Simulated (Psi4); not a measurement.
# UPBE/aug-pcseg-3 (sweep point 4) run of MgBr (SMILES [Mg][Br])

What is the vertical ionisation energy of MgBr at UPBE/aug-pcseg-3 (sweep point 4)? 

The calculation is run with Psi4 1.11.

### Step 1. The system as given

MgBr has 2 atoms, charge 0, and is taken as a doublet. As SMILES, `[Mg][Br]`. The coordinates come from a PBE0-D4/def2-TZVP relaxation.

Bond lengths: Mg1–Br2 2.369 Å.

### Step 2. The energy at UPBE/aug-pcseg-3 (sweep point 4)

job.dat reads:

```
memory 1.6 GB

molecule mol {
  0 2
  Mg    -0.994600     0.306400    -0.519100
  Br     1.024100    -0.366500     0.523200
  units angstrom
  symmetry c1
}

set globals {
  reference uks
  puream true
  scf_type pk
  dft_radial_points 99
  dft_spherical_points 590
  maxiter 100
}

energy_value, wavefunction = energy('pbe/aug-pcseg-3', return_wfn=True)
```

Started as:

```bash
$ psi4 job.dat job.out -n 1
```

job.out, shortened:

```text
[...]
  Running in c1 symmetry.
[...]
  Nuclear repulsion =   93.799672923556727
[...]
  Multiplicity = 2
[...]
  Nalpha       = 24
  Nbeta        = 23
[...]
    Number of basis functions: 144
[...]
   @UKS iter   1: -2773.32026467705509   -1.14398e+00   1.25904e-02 ADIIS/DIIS
[...]
   @UKS iter   9: -2773.84541451064433   -4.54738e-08   8.64011e-07 DIIS
[...]
   @S^2 Observed:                7.506791554E-01
[...]
    Orbital Energies [Eh]
    ---------------------
    Alpha Occupied:
       1A   -480.872439     2A    -61.711635     3A    -55.617465
       4A    -55.616232     5A    -55.616232     6A    -46.236270
       7A     -8.364902     8A     -6.235912     9A     -6.232425
      10A     -6.232425    11A     -2.973332    12A     -2.438736
      13A     -2.437671    14A     -2.437671    15A     -2.434981
      16A     -2.434979    17A     -1.764948    18A     -1.764948
      19A     -1.761475    20A     -0.665252    21A     -0.294052
      22A     -0.245778    23A     -0.245778    24A     -0.180812
    Alpha Virtual:
      25A     -0.067287    26A     -0.067287    27A     -0.022256
[...]
  @UKS Final Energy: -2773.84541451064433
   => Energetics <=
    Nuclear Repulsion Energy =             93.7996729235567273
    One-Electron Energy =               -4050.7495500863165034
    Two-Electron Energy =                1290.4543370626938668
    DFT Exchange-Correlation Energy =    -107.3498744105785079
    Empirical Dispersion Energy =           0.0000000000000000
    VV10 Nonlocal Energy =                  0.0000000000000000
    Total Energy =                      -2773.8454145106443320
[...]
 Multipole Moments:
 ------------------------------------------------------------------------------------
     Multipole            Electronic (a.u.)      Nuclear  (a.u.)        Total (a.u.)
 ------------------------------------------------------------------------------------
 L = 1.  Multiply by 2.5417464519 to convert [e a0] to [Debye]
 Dipole X            :          0.0000000            0.0000000            0.0000000
 Dipole Y            :          0.0000000            0.0000000            0.0000000
 Dipole Z            :          3.4020052           -4.6795368           -1.2775316
 Magnitude           :                                                    1.2775316
[...]
```

Wall time 15 s (1 thread of Intel Xeon 6975P-C (Granite Rapids), shared host); peak memory 1.3 GiB.

### Step 3. The singlet cation, same level

brmg.dat reads:

```
memory 1600 MB

molecule molecule1 {
  1 1
  Mg    -0.994600     0.306400    -0.519100
  Br     1.024100    -0.366500     0.523200
  symmetry c1
}

set basis aug-pcseg-3
set puream true
set scf_type pk
set dft_radial_points 99
set dft_spherical_points 590

e, wfn = energy("pbe", return_wfn=True)
```

Started as:

```bash
$ psi4 -n 1 brmg.dat brmg.out
```

brmg.out, shortened:

```text
[...]
  Running in c1 symmetry.
[...]
  Nuclear repulsion =   93.799672923556727
[...]
  Multiplicity = 1
[...]
  Nalpha       = 23
  Nbeta        = 23
[...]
    Number of basis functions: 144
[...]
   @RKS iter   1: -2773.05391470878521   -8.77628e-01   1.24483e-02 DIIS/ADIIS
[...]
   @RKS iter   9: -2773.56272850406140   -4.76105e-07   3.14723e-07 DIIS
[...]
    Orbital Energies [Eh]
    ---------------------
    Doubly Occupied:
       1A   -481.083362     2A    -61.921586     3A    -55.828628
       4A    -55.825714     5A    -55.825714     6A    -46.537587
       7A     -8.574051     8A     -6.448370     9A     -6.439852
      10A     -6.439852    11A     -3.267608    12A     -2.650061
      13A     -2.647790    14A     -2.647790    15A     -2.641508
      16A     -2.641506    17A     -2.058205    18A     -2.058205
      19A     -2.055638    20A     -0.865499    21A     -0.498702
      22A     -0.437554    23A     -0.437554
[...]
  @RKS Final Energy: -2773.56272850406140
   => Energetics <=
    Nuclear Repulsion Energy =             93.7996729235567273
    One-Electron Energy =               -4040.0891130638560753
    Two-Electron Energy =                1279.8535793601595287
    DFT Exchange-Correlation Energy =    -107.1268677239217624
    Empirical Dispersion Energy =           0.0000000000000000
    VV10 Nonlocal Energy =                  0.0000000000000000
    Total Energy =                      -2773.5627285040613970
[...]
 Multipole Moments:
 ------------------------------------------------------------------------------------
     Multipole            Electronic (a.u.)      Nuclear  (a.u.)        Total (a.u.)
 ------------------------------------------------------------------------------------
 L = 1.  Multiply by 2.5417464519 to convert [e a0] to [Debye]
 Dipole X            :          0.0000000            0.0000000            0.0000000
 Dipole Y            :          0.0000000            0.0000000            0.0000000
 Dipole Z            :          0.1381500           -4.6795368           -4.5413868
 Magnitude           :                                                    4.5413868
[...]
```

Wall time 12 s (1 thread of Intel Xeon 6975P-C (Granite Rapids), shared host); peak memory 1.3 GiB.

### Step 4. Results

At UPBE/aug-pcseg-3 (sweep point 4):

```
                                          quantity           value
                        doublet MgBr: total energy  -2773.84541 Eh
                       doublet MgBr: dipole moment          3.25 D
  doublet MgBr: HOMO energy (highest over α and β)        -4.92 eV
   doublet MgBr: LUMO energy (lowest over α and β)        -3.63 eV
                                doublet MgBr: ⟨S²⟩           0.751
                      singlet cation: total energy  -2773.56273 Eh
                       singlet cation: HOMO energy       -11.91 eV
                       singlet cation: LUMO energy       -10.28 eV
                     singlet cation: HOMO–LUMO gap         1.63 eV
vertical ionisation energy (to the singlet cation)        7.692 eV
```

**Reading.** The vertical ionisation energy comes to 7.69 eV (742 kJ/mol). Only the singlet of the ionised species was computed; a triplet could lie lower.
